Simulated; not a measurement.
**One shape, several levels: SiH2Br− (SMILES [SiH2-]Br)**

We compute a comparison of 6 runs (CAM-B3LYP/STO-3G, UPBE0/STO-3G, wB97X/STO-3G, RPA@PBE/STO-3G, UCCSD(T)/STO-3G, FCI/STO-3G) of SiH2Br−. 

The calculation is run with an electronic-structure code.

4 further runs of the same task are left out: 2 that didn't finish, 2 set aside as unsound or not needed.

### Step 1. The structure to begin with

SiH2Br− has 4 atoms, charge -1, and is taken as a singlet. As SMILES, `[SiH2-]Br`. The H3–Si1 distance was set to 2.245 Å, away from the relaxed value. At this shape a bond of the SMILES string is far longer than usual.

Bond lengths: Si1–Br2 2.425 Å, Si1–H4 1.496 Å. Angles: Br2–Si1–H4 94.3°. A long bond or contact: Si1–H3 2.245 Å.

### Step 2. The energy at CAM-B3LYP/STO-3G (run 1)

Input file in.yaml:

```yaml
basis:
  gaussian: {orbitals: STO-3G}
crystal:
  periodic: [false, false, false]
  atoms:
    - {symbol: Si, position_ang: [0.316983, -0.249525, -1.159781]}
    - {symbol: Br, position_ang: [2.196653, -0.177875, 0.370699]}
    - {symbol: H, position_ang: [-1.209900, -0.529990, 0.461390]}
    - {symbol: H, position_ang: [0.223093, 1.237845, -1.293431]}
total_charge: -1
hamiltonian: {xc: {name: CAM-B3LYP}}
accuracy: high
```

Launch:

```sh
$ dft run in.yaml --threads 1 --pin off --max-ram 2610MiB --events-out events.jsonl --progress --plain --runs-dir runs
```

Output:

```text
Warning: RAYON_NUM_THREADS=1 ignored (pool sized by the plan → 1); use --threads N
Functional definition: CAM-B3LYP
  name "CAM-B3LYP"
  parameter alpha = 0.19
  parameter beta = 0.46
  parameter omega = 0.33/bohr
  parameter ac = 0.81
  exchange = (1 - alpha - beta)*b88_x + beta*b88_x_sr(omega) + alpha*exact_x + beta*exact_x_lr(omega)
  correlation = (1 - ac)*vwn5_c + ac*lyp_c
410 factors; integrals over basis functions are off by at most 9.9e-9 eV
146 factors; integrals over basis functions are off by at most 1.6e-9 eV
mean field evaluation 1: about -77092.2113 eV, gradient 1.8e1 eV
mean field evaluation 2: about -77091.5623 eV, gradient 2.4e1 eV
mean field evaluation 4: about -77094.8283 eV, gradient 1.8e-1 eV
mean field evaluation 8: about -77094.7991 eV, gradient 5.3e-4 eV
mean field evaluation 16: about -77094.7991 eV, gradient 2.7e-8 eV
mean field -77094.79911963 eV, -2833.1816109148 hartree, gradient 2.7e-8 eV, S^2 0.000000; 0 other end points of the search recorded, 0 dependent functions left out
reference -77094.79913323 eV, -2833.1816114145 hartree; 26, 26 occupied and 3, 3 virtual orbitals, 410 factors
Total energy: -77094.79913323 eV, -2833.1816114145 hartree
```

Run time: 1.4 s. Hardware: 1 thread of Arm Neoverse V1, shared host; peak memory 0.1 GiB.

### Step 3. A single-point energy at UPBE0/STO-3G (run 2)

Input file run.yaml:

```yaml
crystal:
  periodic: [false, false, false]
  atoms:
    - {symbol: Si, position_ang: [0.316983, -0.249525, -1.159781]}
    - {symbol: Br, position_ang: [2.196653, -0.177875, 0.370699]}
    - {symbol: H, position_ang: [-1.209900, -0.529990, 0.461390]}
    - {symbol: H, position_ang: [0.223093, 1.237845, -1.293431]}
basis:
  gaussian: {orbitals: STO-3G}
accuracy: high
hamiltonian: {xc: pbe0}
total_charge: -1
magnetization: {spin_polarized: true}
```

Launch:

```sh
$ dft run run.yaml --threads 1 --pin off --max-ram 2610MiB --events-out events.jsonl --progress --plain --runs-dir runs
```

Output:

```text
Warning: RAYON_NUM_THREADS=1 ignored (pool sized by the plan → 1); use --threads N
Functional definition: PBE0
  name "PBE0"
  parameter a = 0.25
  parameter kappa = 0.804
  parameter beta = 0.06672455060314922
  exchange = (1 - a)*pbe_x(kappa = kappa, mu = beta*pi^2/3) + a*exact_x
  correlation = pbe_c(beta = beta)
410 factors; integrals over basis functions are off by at most 9.9e-9 eV
mean field evaluation 1: about -77081.6912 eV, gradient 1.3e1 eV
mean field evaluation 2: about -77076.4603 eV, gradient 2.4e1 eV
mean field evaluation 4: about -77084.4028 eV, gradient 2.7e-1 eV
mean field evaluation 8: about -77084.3783 eV, gradient 1.5e-3 eV
mean field evaluation 16: about -77084.3783 eV, gradient 1.2e-7 eV
mean field -77084.37828694 eV, -2832.7986523768 hartree, gradient 3.8e-9 eV, S^2 0.000000; 1 other end points of the search recorded, 0 dependent functions left out
reference -77084.37828826 eV, -2832.7986524253 hartree; 26, 26 occupied and 3, 3 virtual orbitals, 410 factors
Total energy: -77084.37828826 eV, -2832.7986524253 hartree
```

Run time: 2.5 s. Hardware: 1 thread of Arm Neoverse V1, shared host; peak memory 0.14 GiB.

Run 3 isn't shown in full; the table further down has it.

### Step 4. A single-point energy at RPA@PBE/STO-3G (run 4)

Input file run.yaml:

```yaml
basis:
  gaussian:
    orbitals: STO-3G
crystal:
  periodic: [false, false, false]
  atoms:
    - {symbol: Si, position_ang: [0.316983, -0.249525, -1.159781]}
    - {symbol: Br, position_ang: [2.196653, -0.177875, 0.370699]}
    - {symbol: H, position_ang: [-1.209900, -0.529990, 0.461390]}
    - {symbol: H, position_ang: [0.223093, 1.237845, -1.293431]}
total_charge: -1
hamiltonian:
  xc: pbe
correlation:
  method: rpa
  frozen_orbitals: {Br: 9, H: 0, Si: 5}
accuracy: high
```

Launch:

```sh
$ dft run run.yaml --threads 1 --pin off --max-ram 2610MiB --events-out events.jsonl --progress --plain --runs-dir runs
```

Output:

```text
Warning: RAYON_NUM_THREADS=1 ignored (pool sized by the plan → 1); use --threads N
Functional definition: PBE
  name "PBE"
[... 2 set-up lines as earlier in the session ...]
  exchange = pbe_x(kappa = kappa, mu = beta*pi^2/3)
[... 1 set-up line as earlier in the session ...]
410 factors; integrals over basis functions are off by at most 9.9e-9 eV
mean field evaluation 1: about -77074.0641 eV, gradient 2.1e1 eV
mean field evaluation 2: about -77074.0387 eV, gradient 2.1e1 eV
mean field evaluation 4: about -77077.1751 eV, gradient 4.5e0 eV
mean field evaluation 8: about -77077.3008 eV, gradient 2.6e-1 eV
mean field evaluation 16: about -77077.2936 eV, gradient 1.2e-7 eV
mean field -77077.29358289 eV, -2832.5382943052 hartree, gradient 7.2e-9 eV, S^2 0.000000; 0 other end points of the search recorded, 0 dependent functions left out
14 core orbitals not correlated: weight in the atoms' cores, before any rotation towards them, 1.000 or more for the frozen orbitals, at most 0.000 for the correlated occupied ones
reference -77040.13876614 eV, -2831.1728799740 hartree; 12, 12 occupied and 3, 3 virtual orbitals, 410 factors
Total energy: -77043.80469100 eV, -2831.3076002277 hartree
```

Wall time 2 s (1 thread of Arm Neoverse V1, shared host); peak memory 0.099 GiB.

Run 5 isn't shown in full; the table further down has it.

### Step 5. The energy at FCI/STO-3G (run 6)

in.yaml: that of step 2 with these lines changed.

```diff
@@ -1,3 +1 @@
-basis:
-  gaussian: {orbitals: STO-3G}
 crystal:
@@ -9,4 +7,6 @@
     - {symbol: H, position_ang: [0.223093, 1.237845, -1.293431]}
+basis:
+  gaussian: {orbitals: STO-3G}
 total_charge: -1
-hamiltonian: {xc: {name: CAM-B3LYP}}
+correlation: {method: fci, frozen_orbitals: {Br: 9, H: 0, Si: 5}}
 accuracy: high
```

Launch:

```sh
$ dft run in.yaml --threads 1 --pin off --max-ram 2610MiB --events-out events.jsonl --progress --plain --runs-dir runs
```

Output:

```text
Warning: RAYON_NUM_THREADS=1 ignored (pool sized by the plan → 1); use --threads N
Functional definition: HF
  name "HF"
  exchange = exact_x
  correlation = 0
410 factors; integrals over basis functions are off by at most 9.9e-9 eV
mean field evaluation 1: about -77038.8117 eV, gradient 1.4e1 eV
mean field evaluation 2: about -77038.8616 eV, gradient 1.4e1 eV
mean field evaluation 4: about -77040.5653 eV, gradient 8.6e-1 eV
mean field evaluation 8: about -77040.5698 eV, gradient 2.6e-5 eV
mean field -77040.56977131 eV, -2831.1887191220 hartree, gradient 8.0e-9 eV, S^2 0.000000; 0 other end points of the search recorded, 0 dependent functions left out; unrestricted orbitals would lower it
mean field evaluation 16: about -77040.8001 eV, gradient 5.4e-1 eV
14 core orbitals not correlated: weight in the atoms' cores, before any rotation towards them, 1.000 or more for the frozen orbitals, at most 0.000 for the correlated occupied ones
reference -77040.56977131 eV, -2831.1887191220 hartree; 12, 12 occupied and 3, 3 virtual orbitals, 410 factors
state -77042.73105053 eV, -2831.2681446684 hartree
Total energy: -77042.73105053 eV, -2831.2681446684 hartree
```

It took 0.89 s on 1 thread of Arm Neoverse V1, shared host.

### Step 6. All runs side by side

```
run             level  frozen core orbitals   energy (Eh)  wall time
  1  CAM-B3LYP/STO-3G                     –  -2833.181611      1.4 s
  2      UPBE0/STO-3G                     –  -2832.798652      2.5 s
  3      wB97X/STO-3G                     –  -2833.193557      5.7 s
  4    RPA@PBE/STO-3G                    14  -2831.307600        2 s
  5   UCCSD(T)/STO-3G                    14  -2831.267947     0.89 s
  6        FCI/STO-3G                    14  -2831.268145     0.89 s
```

### Step 7. Outcome

```
                                           quantity           value
                                run 6: total energy  -2831.26814 Eh
run 6: correlation energy (14 core orbitals frozen)       -79.4 mEh
```

What this shows: Against full CI in this basis: UCCSD(T) +0.2 mEh. Totals of different functionals can't be ranked against each other. In runs 1, 2, 3, 4, 5, 6 the basis is minimal, so the values are rough. Spin contamination of the reference: run 5 ⟨S²⟩ = 0.44. All runs together took 13 s, the longest 5.7 s.
